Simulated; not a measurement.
# Two self-consistent states of MnGaS2

An SCF can end in more than one state. 

Method: DFT, r2SCAN, with U_eff = 3.42 eV on Mn d, plane waves, PAW.

### 1 The cell

Cell: a = 6.069 Å, b = 6.062 Å, c = 5.006 Å, α = 78.42°, β = 78.24°, γ = 117.37°. First neighbours, in Å: Ga1: 4 S at 1.85 to 2.03; Ga2: 4 S at 1.88 to 2.09; Mn3: 8 S at 3.03 to 3.23, 2 Ga at 3.37 to 3.39; Mn4: 8 S at 2.93 to 3.30, 1 Ga at 3.24; S5: 2 Ga at 1.85 to 1.95; S6: 2 Ga at 2.02 to 2.04; S7: 2 Ga at 2.03 to 2.09, 1 Mn at 2.93; S8: 2 Ga at 1.88 to 1.92.

As a file:

```
Ga Mn S
1.0
     3.15570    5.18395   -0.00081
     3.14909   -5.17993    0.00754
     1.95346    0.00496   -4.60965
Ga Mn S
2 2 4
Direct
  0.00700 0.02153 0.73456
  0.04607 0.02121 0.23276
  0.35494 0.63976 0.74565
  0.63932 0.34082 0.24770
  0.29294 0.10087 0.85955
  0.92374 0.71166 0.59542
  0.71934 0.93411 0.09884
  0.09931 0.29392 0.38545
```

The states: A, Mn3 up, Mn4 down (collinear spin); B, Mn3 up, Mn4 up (collinear spin). Each run reads its own saved solution as saved_state.

### 2 Run from state A

Input file input.yaml:

```yaml
crystal:
  lattice:
    - [3.155698, 5.18395, -0.000809]
    - [3.149092, -5.179934, 0.007539]
    - [1.953456, 0.004962, -4.609651]
  atoms:
    - { symbol: Ga, position: [0.007004, 0.021535, 0.734558], spin: 0.0 }
    - { symbol: Ga, position: [0.04607, 0.021209, 0.232763], spin: 0.0 }
    - { symbol: Mn, position: [0.354942, 0.63976, 0.745646], spin: 4.5 }
    - { symbol: Mn, position: [0.639324, 0.340822, 0.247701], spin: -4.5 }
    - { symbol: S, position: [0.292939, 0.10087, 0.859551], spin: 0.0 }
    - { symbol: S, position: [0.923742, 0.711662, 0.595421], spin: 0.0 }
    - { symbol: S, position: [0.719342, 0.93411, 0.09884], spin: 0.0 }
    - { symbol: S, position: [0.099313, 0.293922, 0.385446], spin: 0.0 }
kpoints:
  mp_grid: { grid: [4, 4, 4], shift: [0.0, 0.5, 0.5] }
magnetization:
  spin_polarized: true
scf:
  occupations: { method: fermi_dirac, width: 0.0856 }
  lower_state_search: "off"
  max_iter: 200
hamiltonian:
  pseudopotentials: { kind: paw }
  xc: r2scan
  hubbard: { projectors: atomic, sites: [{ species: Mn, l: d, u_eff: 3.42 }] }
basis:
  ecutwfc: 500
  fft_grid_basis: typed
output:
  forces: true
  stress: true
  eigenvalues: true
  populations: true
  elf: true
  write_potential: true
  volumetric_format: npy
  dos:
    e_range: [-12, 8]
    de: 0.05
    projected: { site_lists: { Ga: [Ga], Mn: [Mn], S: [S] } }
checkpoint:
  read: saved_state
```

Log, shortened:

```text
Warning: RAYON_NUM_THREADS=1 ignored (pool sized by the plan → 1); use --threads N
[...]
Pseudopotentials: kind: paw
Pseudopotential: Ga, paw, valence charge 13, recommended cutoff 500 eV (meta_gga), Ga.paw
Pseudopotential: Mn, paw, valence charge 15, recommended cutoff 500 eV (meta_gga), Mn.paw
Pseudopotential: S, paw, valence charge 6, recommended cutoff 500 eV (meta_gga), S.paw
Functional definition: r2SCAN
[...]
Crystal: 8 atoms, lattice volume = 150.670 Å³
Basis set: ecut = 500 eV, 3817 PW (Γ), exchange–correlation on 180×180×160 points (64 copies of the dense FFT grid, shifted against one another)
Bands: 54, of which v1, the nominal top of the filled ones, is band 40 counted from 1 (39 counted from 0)
Symmetry: 1 space group operations
Space group: P1 (ITA 1), of the structure as read, at distance tolerance 5.3e-5 Å
Magnetic group: BNS 1.1 (UNI 1), of the structure as read, at distance tolerance 5.3e-5 Å
k-points: 32 of 64 (time reversal used)
[...]
Starting moments: Σ|m| = 9 μB on 2 of 8 sites; this step starts from the density that it was given
[...]
SCF iter   1: F=-19004.627017 eV  HF=-19004.522705 eV  |F-HF|=1.04e-1  |Δ(HF+E_count)|=         —  Δρ=1.20e-3 (↑1.20e-3 ↓1.18e-3)  dr2=5.84e-4  dr2_τ=3.16e-3  dr2_m=2.36e-4  M=-0.005 μB ∫|m|=11.363 μB  β_m=1.00  ethr=1.70e-6  ⟨swp⟩=3.0  Hψ=24134  notcnv=0
[...]
SCF converged after 9 iterations
Magnetization: -0.0059 μB (39.9970 up, 40.0030 down)
Absolute magnetization: 11.3653 μB (∫|ρ↑−ρ↓|, with the PAW one-centre terms)
Spin contamination: 5.8002 ħ² per cell (⟨S²⟩ above its minimum at these occupations)
[...]
Free energy (F): -19004.630334 eV
[...]
E sigma→0 (E₀):  -19004.623570 eV
Entropy (-TS):   -0.013528 eV (-1.691 meV/atom)
Fermi energy:    10.231166 eV
[...]
--- Forces (eV/Å), atoms counted from 1 ---
  atom   1  Ga    -5.45028466    -3.15837208    -1.58998416
  atom   2  Ga    -4.31613426     2.54791143     0.26336843
  atom   3  Mn     0.18694063    -0.17714620     0.18552553
  atom   4  Mn     0.34838754     0.34984632     0.13886156
  atom   5  S     10.03832955     9.91203480     2.04644399
  atom   6  S     -5.54742628     5.35049815    -1.76072723
  atom   7  S     -4.25000780    -4.81308436    -2.65841429
  atom   8  S      8.99023535   -10.01166694     3.37493703
[...]
--- Stress (GPa, compression-positive) ---
       43.053426      -0.673482      -8.605908
       -0.673483      34.825371      -0.412160
       -8.605905      -0.412159      52.080859
  P = ⅓ Tr σ = 43.3199 GPa (433.199 kbar)
--- Band table (eV; the first three rows and the last of 64) ---
[...]
Occupation matrices written to <dir>
--- Löwdin populations: 8 sites ---
  site symbol       q [e]    m [muB]
     0     Ga     12.7873     0.0086
     1     Ga     12.7886    -0.0178
     2     Mn     14.0697     5.5582
     3     Mn     14.0653    -5.5433
     4      S      6.3580     0.0062
     5      S      6.4449     0.0111
     6      S      6.4790    -0.0166
     7      S      6.3583    -0.0115
  spilling = 0.008111 (of n_electrons = 80.000000)
```

Run time: 87 s. Hardware: 1 thread of an x86-64 CPU, shared host; peak memory 1.2 GiB.

### 3 What state A looks like

Counts of states in windows (eV from the Fermi level; tetrahedra), total and projected:

```
from    to  total    up  down  Ga p  Mn s  Mn d   S p
-9.0  -8.0   7.70  3.77  3.94  0.48  0.12  4.35  2.11
-8.0  -7.0   7.55  3.86  3.69  0.41  0.08  4.89  1.65
-7.0  -6.0   2.75  1.37  1.37  0.43  0.04  0.32  1.70
-6.0  -5.0   3.43  1.73  1.69  0.17  0.24  0.12  2.66
-5.0  -4.0   4.53  2.24  2.29  0.19  0.19  0.11  3.71
-4.0  -3.0   5.32  2.66  2.66  0.11  0.11  0.10  4.70
-3.0  -2.0   0.73  0.37  0.36  0.01  0.01  0.01  0.67
-2.0  -1.0   1.25  0.63  0.62  0.07  0.69  0.01  0.31
-1.0   0.0   0.75  0.37  0.38  0.03  0.42  0.01  0.19
 0.0   1.0   2.00  1.00  1.00  0.22  0.62  0.34  0.19
 1.0   2.0  10.38  5.18  5.20  0.46  0.42  7.61  0.37
 2.0   3.0   4.11  2.06  2.04  0.55  0.26  1.25  0.31
 3.0   4.0   3.92  1.96  1.96  0.69  0.10  0.26  0.37
```

On the mesh the valence top lies at -0.06 eV and the conduction bottom at 0.09 eV on this scale.

Gathered by element (positive charge: electrons given up):

```
element  atoms  Löwdin charge (e)  sphere moment, size (μB)
     Ga      2              +0.21              0.00 to 0.01
     Mn      2              +0.93              5.07 to 5.14
      S      4     -0.48 to -0.36              0.00 to 0.01
```

Löwdin charges rest on a small set of atomic orbitals that misses 0.8 % of the electrons, so they need not add up to the cell's charge and can differ from Bader's even in sign.

Eigenvalues of the corrected shells' occupation matrices:

```
atom  shell  spin               eigenvalues
 Mn3      d    up  1.00 1.00 1.00 1.00 1.00
 Mn3      d  down  0.01 0.02 0.04 0.04 0.04
 Mn4      d    up  0.01 0.03 0.03 0.04 0.05
 Mn4      d  down  1.00 1.00 1.00 1.00 1.00
```

The main site moments: Mn3 up, Mn4 down.

### 4 Run from state B

Changes to input.yaml since step 2:

```diff
@@ -9,3 +9,3 @@
     - { symbol: Mn, position: [0.354942, 0.63976, 0.745646], spin: 4.5 }
-    - { symbol: Mn, position: [0.639324, 0.340822, 0.247701], spin: -4.5 }
+    - { symbol: Mn, position: [0.639324, 0.340822, 0.247701], spin: 4.5 }
     - { symbol: S, position: [0.292939, 0.10087, 0.859551], spin: 0.0 }
```

Log, shortened:

```text
Warning: RAYON_NUM_THREADS=1 ignored (pool sized by the plan → 1); use --threads N
[...]
[... 5 set-up lines as earlier in the session ...]
[...]
Crystal: 8 atoms, lattice volume = 150.670 Å³
Basis set: ecut = 500 eV, 3817 PW (Γ), exchange–correlation on 180×180×160 points (64 copies of the dense FFT grid, shifted against one another)
Bands: 54, of which v1, the nominal top of the filled ones, is band 40 counted from 1 (39 counted from 0)
[... 2 set-up lines as earlier in the session ...]
[...]
  atom   3  Mn     0.18037729    -0.17650942     0.18293473
  atom   4  Mn     0.35542212     0.33181721     0.14145600
  atom   5  S     10.02721274     9.92800303     2.04145988
  atom   6  S     -5.54742174     5.36028776    -1.76321875
  atom   7  S     -4.25353406    -4.82495707    -2.66550738
  atom   8  S      8.99028747   -10.01219383     3.37419959
[...]
--- Stress (GPa, compression-positive) ---
       43.323861      -0.678136      -8.455066
       -0.678138      35.001357      -0.431934
       -8.455064      -0.431933      52.243685
  P = ⅓ Tr σ = 43.5230 GPa (435.230 kbar)
--- Band table (eV; the first three rows and the last of 64) ---
[...]
Occupation matrices written to <dir>
--- Löwdin populations: 8 sites ---
  site symbol       q [e]    m [muB]
     0     Ga     12.7912     0.0648
     1     Ga     12.7925     0.0737
     2     Mn     14.0720     5.5420
     3     Mn     14.0673     5.5311
     4      S      6.3557     0.0757
     5      S      6.4424     0.0707
     6      S      6.4765     0.0796
     7      S      6.3561     0.0719
  spilling = 0.008078 (of n_electrons = 80.000000)
```

Run time: 91 s. Hardware: 1 thread of an x86-64 CPU, shared host; peak memory 1.2 GiB.

### 5 State B: levels and charges

Counts of states in windows (eV from the Fermi level; tetrahedra), total and projected:

```
from    to  total    up  down  Ga p  Mn s  Mn d   S p
-8.0  -7.0   9.99  8.21  1.77  0.51  0.08  6.92  1.91
-7.0  -6.0   2.98  1.63  1.35  0.47  0.05  0.36  1.82
-6.0  -5.0   2.85  1.47  1.38  0.14  0.20  0.11  2.21
-5.0  -4.0   4.79  2.46  2.34  0.21  0.21  0.13  3.89
-4.0  -3.0   5.10  2.51  2.58  0.11  0.11  0.10  4.49
-3.0  -2.0   1.31  0.62  0.70  0.01  0.01  0.02  1.20
-2.0  -1.0   0.86  0.86  0.00  0.05  0.49  0.00  0.21
-1.0   0.0   1.11  1.03  0.08  0.06  0.63  0.01  0.26
 0.0   1.0   1.70  0.16  1.55  0.15  0.59  0.41  0.17
 1.0   2.0   9.16  1.42  7.75  0.51  0.36  6.38  0.33
 2.0   3.0   5.32  1.75  3.57  0.52  0.33  2.40  0.34
 3.0   4.0   3.83  2.05  1.77  0.69  0.13  0.26  0.37
```

By element, from the tables in the log (a charge is positive for electrons lost):

```
element  atoms  Löwdin charge (e)  sphere moment, size (μB)
     Ga      2              +0.21                      0.02
     Mn      2              +0.93              5.07 to 5.13
      S      4     -0.48 to -0.36              0.05 to 0.06
```

The Löwdin projection spills 0.8 % of the electrons and depends on the orbitals chosen; where it disagrees with Bader's partition, neither is an observable.

Occupation eigenvalues of the Hubbard shells:

```
atom  shell  spin               eigenvalues
 Mn3      d    up  1.00 1.00 1.00 1.00 1.00
 Mn3      d  down  0.01 0.02 0.03 0.04 0.04
 Mn4      d    up  1.00 1.00 1.00 1.00 1.00
 Mn4      d  down  0.01 0.02 0.03 0.04 0.05
```

The main site moments: Mn3 up, Mn4 up.

### 6 The states side by side

```
state  free energy (meV/atom)  largest site moment (μB)  size of the net moment (μB/cell)  gap (eV)  pressure (GPa)  largest force (eV/Å)  SCF cycles
    A                     0.0                      5.14                              0.01      0.16            43.3                 14.25           9
    B                    13.7                      5.13                             11.65     metal            43.5                 14.26           9
```

**Reading.** State A lies lowest, 13.7 meV per atom under state B. They differ in kind: A is gapped, B is a metal. Every run converged, so convergence alone does not show that a state is the lowest.

Caveats: a band edge lies within two smearing widths of the Fermi level; atoms or cell far from equilibrium; the gap is not wide against the smearing; the k mesh is coarse if the cell is a metal.
